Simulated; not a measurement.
# BiB: how the settings move a single-point run, part 2 of 2

How sensitive is a single-point run of BiB to its settings? A reference run comes first, then five runs with altered input. The cell is built on a prototype (rocksalt) and needn't be the phase found in nature.

Reference level DFT, HSE06, plane waves, PAW. Earlier steps stand in the parts before.

### Step 5. Changed: exchange pbe, correlation pbe, coeff 0.75, omega 0.3

input.yaml

```yaml
crystal:
  lattice:
    - [0.0, 2.6268329169, 2.6268329169]
    - [2.6268329169, 0.0, 2.6268329169]
    - [2.6268329169, 2.6268329169, 0.0]
  atoms:
    - { symbol: B, position: [0.0, 0.0, 0.0] }
    - { symbol: Bi, position: [0.5, 0.5, 0.5] }
kpoints:
  mp_grid: { grid: [4, 4, 4] }
hamiltonian:
  xc: { exchange: pbe, correlation: pbe, exx: { coeff: 0.75, omega: 0.3 } }
scf:
  occupations: { method: fermi_dirac, width: 0.02 }
  n_extra_bands: 4
output:
  forces: true
  stress: true
  eigenvalues: true
```

The run is started by

```
$ dft run input.yaml --threads 4 --pin off --max-ram 3686MiB --backend cpu --events-out ev --progress --plain --runs-dir out
```

What it wrote (excerpt; [...] marks lines left out):

```text
Warning: output.stress: scf.convergence.dr2_threshold = 1e-7 eV (the SCF's general default) is looser than the 2e-10 eV advised for a printed stress (1e-10 eV for each atom of the cell: 2). What an SCF threshold leaves in a stress goes as its square root, and in the free energy as the [...]
Warning: output.stress: scf.exx.energy_threshold = 1e-6 eV is looser than the 2e-8 eV advised for a stress under a hybrid functional (1e-8 eV for each atom of the cell: 2). Every SCF of the exchange loop can meet its threshold on dr2 while the loop round them stops early: no threshold on [...]
Warning: RAYON_NUM_THREADS=4 ignored (pool sized by the plan → 4); use --threads N
scf.n_extra_bands = 4 over 9 filled bands (N_el = 18.0): the run solves 13 bands
[...]
Pseudopotentials: kind: paw
Pseudopotential: B, paw, valence charge 3, recommended cutoff 420 eV (normal), B.paw
Pseudopotential: Bi, paw, valence charge 15, recommended cutoff 420 eV (normal), Bi.paw
Functional definition: unnamed
[...]
Crystal: 2 atoms, lattice volume = 36.252 Å³
Basis set: ecut = 420 eV, 725 PW (Γ), exchange–correlation on 50×50×50 points (8 copies of the dense FFT grid, shifted against one another)
[...]
hybrid outer 4: dexx = +1.963e-9 eV, tail = 1.91e-9 eV, Δε = 1.38e-4 eV (about 4.09e-5 eV left of the loop's levels), ΔF = 8.41e-30 eV/Å (tail inf)
hybrid SCF converged: 4 outer / 17 inner (+6 warm-up), last move |dexx| = 1.96e-9 eV, tail = 1.91e-9 eV
Stability not checked: this state was not tested for a lower state beside it, because the functional holds exact exchange (a hybrid, or Hartree-Fock), whose exchange loop this test does not read (fock_operator; see scf.lower_state_search)
Free energy (F): -12561.086397 eV
Frozen-core exchange: fock
[...]
E sigma→0 (E₀):  -12561.083792 eV
Entropy (-TS):   -0.005209 eV (-2.605 meV/atom)
Fermi energy:    12.206801 eV
[...]
--- Forces (eV/Å), atoms counted from 1 ---
  atom   1  B     -0.00000000    -0.00000000    -0.00000000
  atom   2  Bi     0.00000000    -0.00000000     0.00000000
[...]
--- Stress (GPa, compression-positive) ---
       -2.687602      -0.000000       0.000000
       -0.000000      -2.687602      -0.000000
        0.000000       0.000000      -2.687602
  P = ⅓ Tr σ = -2.6876 GPa (-26.876 kbar)
--- Band table (eV; the first three rows and the last of 8) ---
  k-point 0: bands = ["-16.7957", "-16.7957", "-16.7865", "-16.7865", "-16.7865", "-6.5245", "11.9131", "11.9131", "11.9131", "12.4823", "20.5586", "20.5586", "20.5586"]
[...]
```

It took 32 s on 4 threads of an x86-64 CPU, shared host; peak memory 0.58 GiB.

A change of functional puts the total energy on another scale; the pressure goes from 0.7 to -2.7 GPa. At this fixed cell a lower pressure means that this functional prefers a smaller volume than the reference.

### Step 6. Changed: exchange pbe, correlation pbe, coeff 0.3, omega 0.5

input.yaml

```yaml
crystal:
  lattice:
    - [0.0, 2.6268329169, 2.6268329169]
    - [2.6268329169, 0.0, 2.6268329169]
    - [2.6268329169, 2.6268329169, 0.0]
  atoms:
    - { symbol: B, position: [0.0, 0.0, 0.0] }
    - { symbol: Bi, position: [0.5, 0.5, 0.5] }
kpoints:
  mp_grid: { grid: [4, 4, 4] }
hamiltonian:
  xc: { exchange: pbe, correlation: pbe, exx: { coeff: 0.3, omega: 0.5 } }
scf:
  occupations: { method: fermi_dirac, width: 0.02 }
  n_extra_bands: 4
output:
  forces: true
  stress: true
  eigenvalues: true
```

The run is started by

```
$ dft run input.yaml --threads 4 --pin off --max-ram 3686MiB --backend cpu --events-out ev --progress --plain --runs-dir out
```

What it wrote (excerpt; [...] marks lines left out):

```text
Warning: output.stress: scf.convergence.dr2_threshold = 1e-7 eV (the SCF's general default) is looser than the 2e-10 eV advised for a printed stress (1e-10 eV for each atom of the cell: 2). What an SCF threshold leaves in a stress goes as its square root, and in the free energy as the [...]
Warning: output.stress: scf.exx.energy_threshold = 1e-6 eV is looser than the 2e-8 eV advised for a stress under a hybrid functional (1e-8 eV for each atom of the cell: 2). Every SCF of the exchange loop can meet its threshold on dr2 while the loop round them stops early: no threshold on [...]
Warning: RAYON_NUM_THREADS=4 ignored (pool sized by the plan → 4); use --threads N
scf.n_extra_bands = 4 over 9 filled bands (N_el = 18.0): the run solves 13 bands
[...]
Pseudopotentials: kind: paw
Pseudopotential: B, paw, valence charge 3, recommended cutoff 420 eV (normal), B.paw
Pseudopotential: Bi, paw, valence charge 15, recommended cutoff 420 eV (normal), Bi.paw
Functional definition: unnamed
[...]
Crystal: 2 atoms, lattice volume = 36.252 Å³
Basis set: ecut = 420 eV, 725 PW (Γ), exchange–correlation on 50×50×50 points (8 copies of the dense FFT grid, shifted against one another)
[...]
SCF iter   4: F=-12554.283593 eV  HF=-12554.283593 eV  |F-HF|=1.22e-9  |Δ(HF+E_count)|=   2.69e-8  Δρ=3.22e-6  dr2=3.92e-9  ethr=3.32e-11  ⟨swp⟩=3.5  Hψ=251  notcnv=0  defer=1
[...]
hybrid outer 2: dexx = +5.216e-7 eV, tail = 1.17e-8 eV, Δε = 2.37e-3 eV (about 1.02e-4 eV left of the loop's levels)
hybrid SCF converged: 2 outer / 11 inner (+6 warm-up), last move |dexx| = 5.22e-7 eV, tail = 1.17e-8 eV
Stability not checked: this state was not tested for a lower state beside it, because the functional holds exact exchange (a hybrid, or Hartree-Fock), whose exchange loop this test does not read (fock_operator; see scf.lower_state_search)
Free energy (F): -12554.283593 eV
Frozen-core exchange: fock
[...]
E sigma→0 (E₀):  -12554.280807 eV
Entropy (-TS):   -0.005572 eV (-2.786 meV/atom)
Fermi energy:    12.311900 eV
[...]
--- Forces (eV/Å), atoms counted from 1 ---
  atom   1  B     -0.00000000     0.00000000     0.00000000
  atom   2  Bi     0.00000000    -0.00000000     0.00000000
[...]
--- Stress (GPa, compression-positive) ---
        2.251754       0.000000       0.000000
        0.000000       2.251754       0.000000
       -0.000000       0.000000       2.251754
  P = ⅓ Tr σ = 2.2518 GPa (22.518 kbar)
--- Band table (eV; the first three rows and the last of 8) ---
  k-point 0: bands = ["-12.6553", "-12.6553", "-12.6553", "-12.6418", "-12.6418", "-3.2465", "12.0803", "12.0803", "12.0803", "12.3098", "19.2580", "19.2580", "19.2580"]
[...]
```

Wall time 27 s (4 threads of an x86-64 CPU, shared host); peak memory 0.58 GiB.

Total energies don't compare across a change of functional; the pressure goes from 0.7 to 2.3 GPa. At this fixed cell a higher pressure means that this functional prefers a larger volume than the reference.

### Step 7. Variant: ecutwfc 250

input.yaml

```yaml
crystal:
  lattice:
    - [0.0, 2.6268329169, 2.6268329169]
    - [2.6268329169, 0.0, 2.6268329169]
    - [2.6268329169, 2.6268329169, 0.0]
  atoms:
    - { symbol: B, position: [0.0, 0.0, 0.0] }
    - { symbol: Bi, position: [0.5, 0.5, 0.5] }
kpoints:
  mp_grid: { grid: [4, 4, 4] }
hamiltonian:
  xc: hse06
scf:
  occupations: { method: fermi_dirac, width: 0.02 }
  n_extra_bands: 4
output:
  forces: true
  stress: true
  eigenvalues: true
basis:
  ecutwfc: 250
```

The run is started by

```
$ dft run input.yaml --threads 4 --pin off --max-ram 3686MiB --backend cpu --events-out ev --progress --plain --runs-dir out
```

What it wrote (excerpt; [...] marks lines left out):

```text
Warning: basis.ecutwfc = 250 eV is below the records' recommended 420 eV, and the density's cutoff is lower with it unless basis.ecutrho_ratio is high enough to keep the records' density cutoff: compare with a run at a higher cutoff
Warning: output.stress: scf.convergence.dr2_threshold = 1e-7 eV (the SCF's general default) is looser than the 2e-10 eV advised for a printed stress (1e-10 eV for each atom of the cell: 2). What an SCF threshold leaves in a stress goes as its square root, and in the free energy as the [...]
Warning: output.stress: scf.exx.energy_threshold = 1e-6 eV is looser than the 2e-8 eV advised for a stress under a hybrid functional (1e-8 eV for each atom of the cell: 2). Every SCF of the exchange loop can meet its threshold on dr2 while the loop round them stops early: no threshold on [...]
Warning: RAYON_NUM_THREADS=4 ignored (pool sized by the plan → 4); use --threads N
scf.n_extra_bands = 4 over 9 filled bands (N_el = 18.0): the run solves 13 bands
[...]
Pseudopotentials: kind: paw
Pseudopotential: B, paw, valence charge 3, recommended cutoff 420 eV (normal), B.paw
Pseudopotential: Bi, paw, valence charge 15, recommended cutoff 420 eV (normal), Bi.paw
Functional definition: HSE06
[...]
Crystal: 2 atoms, lattice volume = 36.252 Å³
[...]
hybrid outer 2: dexx = +1.108e-8 eV, tail = 1.68e-8 eV, Δε = 1.78e-4 eV (about 8.20e-5 eV left of the loop's levels)
exact exchange: an outer loop of this run ended on a state whose frontier levels can be filled otherwise, and a further loop was made from that state with electrons moved between them. It converged no lower than the two loops' stops tell apart, in 6 SCF iterations, so its state is not used
hybrid SCF converged: 2 outer / 9 inner (+7 warm-up), last move |dexx| = 6.96e-8 eV, tail = 1.20e-8 eV
Stability not checked: this state was not tested for a lower state beside it, because the functional holds exact exchange (a hybrid, or Hartree-Fock), whose exchange loop this test does not read (fock_operator; see scf.lower_state_search)
Free energy (F): -12552.418960 eV
Frozen-core exchange: fock
[...]
E sigma→0 (E₀):  -12552.416696 eV
Entropy (-TS):   -0.004529 eV (-2.265 meV/atom)
Fermi energy:    12.364191 eV
[...]
--- Forces (eV/Å), atoms counted from 1 ---
  atom   1  B     -0.00000000     0.00000000     0.00000000
  atom   2  Bi     0.00000000     0.00000000     0.00000000
[...]
--- Stress (GPa, compression-positive) ---
        3.225078       0.000000       0.000000
       -0.000000       3.225078       0.000000
       -0.000000       0.000000       3.225078
  P = ⅓ Tr σ = 3.2251 GPa (32.251 kbar)
--- Band table (eV; the first three rows and the last of 8) ---
  k-point 0: bands = ["-12.9978", "-12.9978", "-12.9978", "-12.9886", "-12.9886", "-3.7290", "12.1111", "12.1111", "12.1111", "12.2607", "19.6178", "19.6178", "19.6178"]
[...]
```

It took 41 s on 4 threads of an x86-64 CPU, shared host; peak memory 0.45 GiB.

Changing the cutoff moves the energy by +579.6 meV/atom, and the pressure goes from 0.7 to 3.2 GPa. The lower cutoff gives the higher energy: the smaller basis describes the state less well. The log warns that the cutoff is under what these potentials recommend, so the shift is basis error. Cost: 28 SCF cycles against 19, 41 s against 23 s.

### Step 8. Side by side

What follows sums up all 2 parts.

```tsv
run	ending	energy change	pressure (GPa)	gap (eV)	force (eV/Å)	cycles	time
reference	converged	0	0.7	0.00	0.00	19	23 s
1: mp_grid.grid [6, 6, 6], xc pbe, accuracy low	converged	not comparable	1.3	0.00	0.00	6	2.5 s
2: exchange pbe, correlation pbe, coeff 0.15, omega 0.3	converged	not comparable	2.4	0.00	0.00	14	24 s
3: exchange pbe, correlation pbe, coeff 0.75, omega 0.3	converged	not comparable	-2.7	0.00	0.00	23	32 s
4: exchange pbe, correlation pbe, coeff 0.3, omega 0.5	converged	not comparable	2.3	0.00	0.00	17	27 s
5: ecutwfc 250	converged	+579.6 meV/atom	3.2	0.00	0.00	28	41 s
```

Residual by cycle in the longest SCF loop of each run; runs are numbered as in the table. The quantity is the density residual dr2, in eV.

```tsv
cycle	reference	run 1	run 2	run 3	run 4	run 5
1	0.0176	5.3e-4	0.00192	0.00163	0.0192	0.0258
2	0.00109	1.7e-4	4.8e-4	5.5e-4	9.4e-4	0.00291
3	4.7e-4	2.8e-5	1.9e-6	1.3e-5	3.0e-4	4.0e-4
4	3.3e-4	3.9e-6	1.3e-7	7.2e-8	4.6e-5	1.6e-5
5	2.0e-4	1.9e-7	5.9e-9	5.5e-9	6.6e-6	9.3e-7
6	5.0e-5	5.4e-10	6.6e-10	5.1e-10	6.7e-6	9.4e-9
7	3.8e-6	-	-	-	3.1e-7	4.0e-10
8	8.3e-7	-	-	-	-	-
```

What this shows: «ecutwfc 250» moves the energy by +579.6 meV/atom. Run 5 ran under the cutoff that the potentials recommend, as the log warns, so basis error is mixed into its values, and swamps them where the cutoff is far short. Of the variants the dearest is «ecutwfc 250» (41 s), the cheapest «mp_grid.grid [6, 6, 6], xc pbe, accuracy low» (2.5 s), on a shared host.
